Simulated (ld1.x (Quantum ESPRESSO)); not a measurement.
# A PAW potential for Ta, from input to tests

Do these settings give a usable potential? It is generated, then checked for transferability, scattering, ghosts and hardness.

Method: ld1.x (Quantum ESPRESSO) 7.5, PBE, scalar-relativistic.

## (1) The atom and the settings

The settings as typed:

```
element                 : tantalum (Ta, Z = 73)
type                    : PAW
frozen core             : [Kr] 4d10 4f14
valence charge          : 13
reference configuration : 5s2 5p6 5d3 6s2 6p0
partial waves           : 5s (bound): rcut 1.24, rcutus 1.32 bohr; 6s (bound): rcut 1.24, rcutus 1.32 bohr; 5p (bound): rcut 2.10, rcutus 2.50 bohr; 6p (bound, empty): rcut 2.10, rcutus 2.50 bohr; 5d (bound): rcut 1.90, rcutus 2.40 bohr; 5d channel at 4.45 Ry: rcut 1.90, rcutus 2.40 bohr; 5f channel at 0.1 Ry: rcut 1.65, rcutus 2.10 bohr; 5f channel at 1.15 Ry: rcut 1.65, rcutus 2.10 bohr
local potential         : all-electron potential smoothed inside 2.10 bohr (lloc = -2)
core correction         : not asked for
augmentation charge     : BG, radius 1.60 bohr
```

An earlier all-electron run gives the scale for the radii.

All-electron outer shells of the reference configuration (PBE, scalar-relativistic, ld1.x):

```json
{"shell": "4d", "level (eV)": "-222.19", "outermost node (bohr)": "0.22", "outermost maximum (bohr)": "0.46"}
{"shell": "5s", "level (eV)": "-73.00", "outermost node (bohr)": "0.54", "outermost maximum (bohr)": "0.98"}
{"shell": "5p", "level (eV)": "-39.40", "outermost node (bohr)": "0.58", "outermost maximum (bohr)": "1.13"}
{"shell": "4f", "level (eV)": "-24.70", "outermost node (bohr)": "–", "outermost maximum (bohr)": "0.44"}
{"shell": "6s", "level (eV)": "-5.44", "outermost node (bohr)": "1.32", "outermost maximum (bohr)": "2.78"}
{"shell": "5d", "level (eV)": "-3.59", "outermost node (bohr)": "0.65", "outermost maximum (bohr)": "1.58"}
{"shell": "6p", "level (eV)": "-1.39", "outermost node (bohr)": "1.60", "outermost maximum (bohr)": "3.89"}
```

## (2) Generating the potential

The input, Ta.in:

```
 &input
   title='Ta', zed=73., rel=1, dft='PBE', iswitch=3,
   config='[Xe] 4f14 5d3 5f-2 6s2 6p0',
   nld=4, rlderiv=2.70, eminld=-7.0, emaxld=5.0, deld=0.02
 /
 &inputp
   pseudotype=3, lpaw=.true., tm=.true., lloc=-2, rcloc=2.10,
   nlcc=.false.,
   which_augfun='BG', rmatch_augfun=1.60,
   file_pseudopw='Ta.UPF', file_wfcaegen='ae.wfc', file_wfcncgen='nc.wfc', file_beta='beta', file_chi='chi', file_wfcusgen='us.wfc'
 /
8
5S  1  0   2.00   0.00  1.24  1.32  0.0
6S  2  0   2.00   0.00  1.24  1.32  0.0
5P  2  1   6.00   0.00  2.10  2.50  0.0
6P  3  1   0.00   0.00  2.10  2.50  0.0
5D  3  2   3.00   0.00  1.90  2.40  0.0
5D  3  2   0.00   4.45  1.90  2.40  0.0
5F  4  3  -2.00   0.10  1.65  2.10  0.0
5F  4  3  -2.00   1.15  1.65  2.10  0.0
 &test
   configts(1)='5s2 5p6 5d3 6s2 6p0'
 /
```

Run with:

```
$ ld1.x < Ta.in > Ta.out
```

What the program wrote to Ta.out (without the banner and most projector matrices):

```text
     Program LD1 v.7.5
     --------------------------- All-electron run ----------------------------

     Ta
     scalar relativistic calculation

     atomic number is 73.00
     dft =PBE   lsd =0 sic =0 latt =0  beta=0.20 tr2=1.0E-14
     Exchange-correlation= PBE
                           (   1   4   3   4   0   0   0)
     mesh =1273 r(mesh) = 100.43799 a.u. xmin = -7.00 dx = 0.01250
     1 Ry =  13.60569312 eV, c = 137.03599908

     n l     nl                  e(Ry)          e(Ha)          e(eV)
     1 0     1S 1( 2.00)     -4951.7605     -2475.8802    -67372.1337
     2 0     2S 1( 2.00)      -850.7551      -425.3776    -11575.1131
     2 1     2P 1( 6.00)      -745.4767      -372.7383    -10142.7271
     3 0     3S 1( 2.00)      -194.8940       -97.4470     -2651.6676
     3 1     3P 1( 6.00)      -163.5864       -81.7932     -2225.7059
     4 0     4S 1( 2.00)       -39.7359       -19.8680      -540.6347
     4 1     4P 1( 6.00)       -29.4680       -14.7340      -400.9329
     3 2     3D 1(10.00)      -127.0809       -63.5405     -1729.0238
     5 0     5S 1( 2.00)        -5.3656        -2.6828       -73.0021
     5 1     5P 1( 6.00)        -2.8957        -1.4479       -39.3986
     4 2     4D 1(10.00)       -16.3309        -8.1655      -222.1936
     4 3     4F 1(14.00)        -1.8157        -0.9079       -24.7045
     5 2     5D 1( 3.00)        -0.2639        -0.1320        -3.5906
     6 0     6S 1( 2.00)        -0.4000        -0.2000        -5.4422
     6 1     6P 1( 0.00)        -0.1023        -0.0511        -1.3912

     final scf error:  1.8E-15 reached in  29 iterations

     Etot =  -31209.127620 Ry,  -15604.563810 Ha, -424621.813034 eV

     Ekin =   34296.311234 Ry,   17148.155617 Ha,  466625.085903 eV
     Encl =  -77083.937461 Ry,  -38541.968731 Ha,-1048780.397810 eV
     Eh   =   12208.679052 Ry,    6104.339526 Ha,  166107.540615 eV
     Exc  =    -630.180445 Ry,    -315.090222 Ha,   -8574.041741 eV

     normalization and overlap integrals

     s(1S/1S) =  1.000000  <r> =   0.0187  <r2> =    0.0005  r(max) =   0.0116
     s(2S/2S) =  1.000000  <r> =   0.0789  <r2> =    0.0074  r(max) =   0.0670
     s(2P/2P) =  1.000000  <r> =   0.0706  <r2> =    0.0061  r(max) =   0.0549
     s(3S/3S) =  1.000000  <r> =   0.2048  <r2> =    0.0479  r(max) =   0.1891
     s(3P/3P) =  1.000000  <r> =   0.2049  <r2> =    0.0487  r(max) =   0.1868
     s(4S/4S) =  1.000000  <r> =   0.4587  <r2> =    0.2376  r(max) =   0.4262
     s(4P/4P) =  1.000000  <r> =   0.4877  <r2> =    0.2706  r(max) =   0.4480
     s(3D/3D) =  1.000000  <r> =   0.1856  <r2> =    0.0404  r(max) =   0.1529
     s(5S/5S) =  1.000000  <r> =   1.1000  <r2> =    1.3609  r(max) =   0.9847
     s(5P/5P) =  1.000000  <r> =   1.2940  <r2> =    1.9028  r(max) =   1.1298
     s(4D/4D) =  1.000000  <r> =   0.5231  <r2> =    0.3173  r(max) =   0.4593
     s(4F/4F) =  1.000000  <r> =   0.6395  <r2> =    0.5210  r(max) =   0.4424
     s(5D/5D) =  1.000000  <r> =   2.2575  <r2> =    6.3202  r(max) =   1.5833
     s(6S/6S) =  1.000000  <r> =   3.2994  <r2> =   12.4368  r(max) =   2.7789
     s(6P/6P) =  1.000000  <r> =   4.9596  <r2> =   28.8401  r(max) =   3.8944

     ------------------------ End of All-electron run ------------------------

     --------------------- Generating PAW atomic setup --------------------

      Generating local potential from pseudized AE potential:
      Matching radius rcloc =   2.1000
      Enforcing V''(0)=0 (lloc=-2)

      Local pseudo, rcloc= 2.085 Estimated cut-off energy=     7.52 Ry

      Computing core charge for PAW:

       r > 0.88 : true rho core
       r < 0.88 : rho core = a sin(br)/r    a=  32.74  b=   3.01

      Integrated core pseudo-charge :  13.46
      Wfc-us  5S rcutus= 1.329  Estimated cut-off energy=    28.69 Ry
      Wfc-us  6S rcutus= 1.329  Estimated cut-off energy=    45.18 Ry
      Wfc-us  5P rcutus= 2.483  Estimated cut-off energy=    14.33 Ry
      Wfc-us  6P rcutus= 2.483  Estimated cut-off energy=    26.87 Ry
      Wfc-us  5D rcutus= 2.422  Estimated cut-off energy=    19.59 Ry
      Wfc-us  5D rcutus= 2.422  Estimated cut-off energy=    19.40 Ry
      Wfc-us  5F rcutus= 2.085  Estimated cut-off energy=    32.20 Ry
      Wfc-us  5F rcutus= 2.085  Estimated cut-off energy=    33.17 Ry

     Required augmentation: BG   radius:    1.600000
     Message from routine us2paw:
     WARNING: using Bloechl style augmentation functions is not a good idea, as analytical overlap are not implemented in pwscf: use BESSEL or GAUSS instead.
     Message from routine us2paw:
     WARNING: using Bloechl style augmentation functions is not a good idea, as analytical overlap are not implemented in pwscf: use BESSEL or GAUSS instead.
     Message from routine us2paw:
     WARNING: using Bloechl style augmentation functions is not a good idea, as analytical overlap are not implemented in pwscf: use BESSEL or GAUSS instead.
     Message from routine us2paw:
     WARNING: using Bloechl style augmentation functions is not a good idea, as analytical overlap are not implemented in pwscf: use BESSEL or GAUSS instead.
     [... 1 repeated line left out ...]
     WARNING: using Bloechl style augmentation functions is not a good idea, as analytical overlap are not implemented in pwscf: use BESSEL or GAUSS instead.
     [... 1 repeated line left out ...]
     WARNING: using Bloechl style augmentation functions is not a good idea, as analytical overlap are not implemented in pwscf: use BESSEL or GAUSS instead.
     [... 1 repeated line left out ...]
     WARNING: using Bloechl style augmentation functions is not a good idea, as analytical overlap are not implemented in pwscf: use BESSEL or GAUSS instead.
     [... 1 repeated line left out ...]
     WARNING: using Bloechl style augmentation functions is not a good idea, as analytical overlap are not implemented in pwscf: use BESSEL or GAUSS instead.
     [... 1 repeated line left out ...]
     WARNING: using Bloechl style augmentation functions is not a good idea, as analytical overlap are not implemented in pwscf: use BESSEL or GAUSS instead.
     [... 1 repeated line left out ...]
     WARNING: using Bloechl style augmentation functions is not a good idea, as analytical overlap are not implemented in pwscf: use BESSEL or GAUSS instead.
     [... 1 repeated line left out ...]
     WARNING: using Bloechl style augmentation functions is not a good idea, as analytical overlap are not implemented in pwscf: use BESSEL or GAUSS instead.
     [... 1 repeated line left out ...]
     WARNING: using Bloechl style augmentation functions is not a good idea, as analytical overlap are not implemented in pwscf: use BESSEL or GAUSS instead.
     [... 1 repeated line left out ...]
     WARNING: using Bloechl style augmentation functions is not a good idea, as analytical overlap are not implemented in pwscf: use BESSEL or GAUSS instead.
     [... 1 repeated line left out ...]
     WARNING: using Bloechl style augmentation functions is not a good idea, as analytical overlap are not implemented in pwscf: use BESSEL or GAUSS instead.
     [... 1 repeated line left out ...]
     WARNING: using Bloechl style augmentation functions is not a good idea, as analytical overlap are not implemented in pwscf: use BESSEL or GAUSS instead.
     [... 1 repeated line left out ...]
     WARNING: using Bloechl style augmentation functions is not a good idea, as analytical overlap are not implemented in pwscf: use BESSEL or GAUSS instead.
     [... 1 repeated line left out ...]
     WARNING: using Bloechl style augmentation functions is not a good idea, as analytical overlap are not implemented in pwscf: use BESSEL or GAUSS instead.
     [... 1 repeated line left out ...]
     WARNING: using Bloechl style augmentation functions is not a good idea, as analytical overlap are not implemented in pwscf: use BESSEL or GAUSS instead.
     [... 1 repeated line left out ...]
     WARNING: using Bloechl style augmentation functions is not a good idea, as analytical overlap are not implemented in pwscf: use BESSEL or GAUSS instead.
     [... 1 repeated line left out ...]
     WARNING: using Bloechl style augmentation functions is not a good idea, as analytical overlap are not implemented in pwscf: use BESSEL or GAUSS instead.
     [... 1 repeated line left out ...]
     WARNING: using Bloechl style augmentation functions is not a good idea, as analytical overlap are not implemented in pwscf: use BESSEL or GAUSS instead.
     [... 1 repeated line left out ...]
     WARNING: using Bloechl style augmentation functions is not a good idea, as analytical overlap are not implemented in pwscf: use BESSEL or GAUSS instead.
     [... 1 repeated line left out ...]
     WARNING: using Bloechl style augmentation functions is not a good idea, as analytical overlap are not implemented in pwscf: use BESSEL or GAUSS instead.
     [... 1 repeated line left out ...]
     WARNING: using Bloechl style augmentation functions is not a good idea, as analytical overlap are not implemented in pwscf: use BESSEL or GAUSS instead.
     [... 1 repeated line left out ...]
     WARNING: using Bloechl style augmentation functions is not a good idea, as analytical overlap are not implemented in pwscf: use BESSEL or GAUSS instead.
     [... 1 repeated line left out ...]
     WARNING: using Bloechl style augmentation functions is not a good idea, as analytical overlap are not implemented in pwscf: use BESSEL or GAUSS instead.
     [... 1 repeated line left out ...]
     WARNING: using Bloechl style augmentation functions is not a good idea, as analytical overlap are not implemented in pwscf: use BESSEL or GAUSS instead.
     [... 1 repeated line left out ...]
     WARNING: using Bloechl style augmentation functions is not a good idea, as analytical overlap are not implemented in pwscf: use BESSEL or GAUSS instead.
     [... 1 repeated line left out ...]
     WARNING: using Bloechl style augmentation functions is not a good idea, as analytical overlap are not implemented in pwscf: use BESSEL or GAUSS instead.
     [... 1 repeated line left out ...]
     WARNING: using Bloechl style augmentation functions is not a good idea, as analytical overlap are not implemented in pwscf: use BESSEL or GAUSS instead.
     Gaussians generated with zeta:    13.197327

     Estimated PAW energy = -726.420047 Ryd

     The PAW screened D coefficients
    -1.45384    -0.25795     0.00000     0.00000     0.00000     0.00000
     0.00000     0.00000
    -0.25795    -0.08113     0.00000     0.00000     0.00000     0.00000
     0.00000     0.00000
     0.00000     0.00000    -2.39320    -0.09686     0.00000     0.00000
     0.00000     0.00000
     0.00000     0.00000    -0.09686    -0.68621     0.00000     0.00000
     0.00000     0.00000
     0.00000     0.00000     0.00000     0.00000    -0.47037    -0.03063
     0.00000     0.00000
     0.00000     0.00000     0.00000     0.00000    -0.03063     0.59724
     0.00000     0.00000
     0.00000     0.00000     0.00000     0.00000     0.00000     0.00000
     0.02800     0.02266
     0.00000     0.00000     0.00000     0.00000     0.00000     0.00000
     0.02266     0.00517

     The PAW descreened D coefficients (US)
    -5.05926    -1.32709     0.00000     0.00000     0.00000     0.00000
     0.00000     0.00000
    -1.32709    -0.38677     0.00000     0.00000     0.00000     0.00000
     0.00000     0.00000
     0.00000     0.00000     5.57618    -2.64995     0.00000     0.00000
     0.00000     0.00000
     0.00000     0.00000    -2.64995    -4.36229     0.00000     0.00000
     0.00000     0.00000
     0.00000     0.00000     0.00000     0.00000     1.60136     2.66602
     0.00000     0.00000
     0.00000     0.00000     0.00000     0.00000     2.66602     2.31813
     0.00000     0.00000
     0.00000     0.00000     0.00000     0.00000     0.00000     0.00000
     0.61950     0.44290
     0.00000     0.00000     0.00000     0.00000     0.00000     0.00000
     0.44290     0.30709

     ------------------- End of pseudopotential generation -------------------

     [... the all-electron block is printed once more ...]


     Computing logarithmic derivative in   2.69342
     Computing logarithmic derivative in   2.69342
     Computing the partial wave expansion
     R is outside the sphere for l=    0 j= 0.00
     R is outside the sphere for l=    0 j= 0.00
     R is outside the sphere for l=    1 j= 0.00
     R is outside the sphere for l=    1 j= 0.00
     R is outside the sphere for l=    2 j= 0.00
     R is outside the sphere for l=    2 j= 0.00
     R is outside the sphere for l=    3 j= 0.00
     R is outside the sphere for l=    3 j= 0.00

     ---------------------- Testing the pseudopotential ----------------------

     Ta
     scalar relativistic calculation

     atomic number is 73.00   valence charge is 13.00
     dft = SLA  PW   PBX  PBC   lsd =0 sic =0 latt =0  beta=0.20 tr2=1.0E-14
     mesh =1273 r(mesh) = 100.43799 xmin = -7.00 dx = 0.01250

     n l     nl             e AE (Ry)        e PS (Ry)    De AE-PS (Ry)
     1 0     5S   1( 2.00)       -5.36556       -5.36563        0.00007
     2 1     5P   1( 6.00)       -2.89574       -2.89574       -0.00000
     3 2     5D   1( 3.00)       -0.26390       -0.26391        0.00001
     2 0     6S   1( 2.00)       -0.40000       -0.39995       -0.00005
     3 1     6P   1( 0.00)       -0.10225       -0.10226        0.00001

     eps = 8.4E-15  iter = 19

     Etot =  -31209.127620 Ry,  -15604.563810 Ha, -424621.813034 eV
     Etotps =  -726.419665 Ry,    -363.209833 Ha,   -9883.443046 eV

     Ekin =     226.222060 Ry,     113.111030 Ha,    3077.907929 eV
     Encl =    -412.598396 Ry,    -206.299198 Ha,   -5613.687161 eV
     Ehrt =      90.136193 Ry,      45.068096 Ha,    1226.365378 eV
     Ecxc =    -630.179522 Ry,    -315.089761 Ha,   -8574.029192 eV

     ---------------------- End of pseudopotential test ----------------------
```

Run time: 1.8 s. Hardware: 1 thread of Neoverse-V1, shared host. This counts the later configuration tests of the new file too.

All-electron and pseudo partial waves u(r) = r·R(r), from the program's wave files:

```
r (bohr)    5s AE   5s PS    6s AE    6s PS
   0.125   0.3362  0.3585  -0.1012  -0.1138
   0.250  -0.1478  0.6864   0.0475  -0.2173
   0.375  -0.6077  0.9578   0.1783  -0.3013
   0.500  -0.2097  1.1553   0.0448  -0.3582
   0.625   0.3967  1.2714  -0.1409  -0.3834
   0.750   0.8475  1.3094  -0.2598  -0.3749
   0.875   1.0773  1.2810  -0.2912  -0.3338
   1.000   1.1324  1.2026  -0.2529  -0.2640
   1.125   1.0766  1.0919  -0.1701  -0.1716
   1.250   0.9626  0.9635  -0.0647  -0.0647
   1.375   0.8263  0.8263   0.0477   0.0477
   1.500   0.6893  0.6893   0.1567   0.1567
   1.625   0.5632  0.5632   0.2565   0.2565
   1.750   0.4532  0.4532   0.3439   0.3439
   1.875   0.3604  0.3604   0.4179   0.4179
   2.000   0.2840  0.2840   0.4787   0.4787
   2.125   0.2223  0.2223   0.5270   0.5270
   2.250   0.1729  0.1729   0.5641   0.5641
   2.375   0.1339  0.1339   0.5910   0.5910
   2.500   0.1034  0.1034   0.6091   0.6091
   2.625   0.0795  0.0795   0.6195   0.6195
   2.750   0.0610  0.0610   0.6234   0.6234
   2.875   0.0467  0.0467   0.6216   0.6216
   3.000   0.0357  0.0357   0.6151   0.6151
   3.125   0.0272  0.0272   0.6046   0.6046
   3.250   0.0207  0.0207   0.5910   0.5910
```

(Part 1 of 2 ends here.)
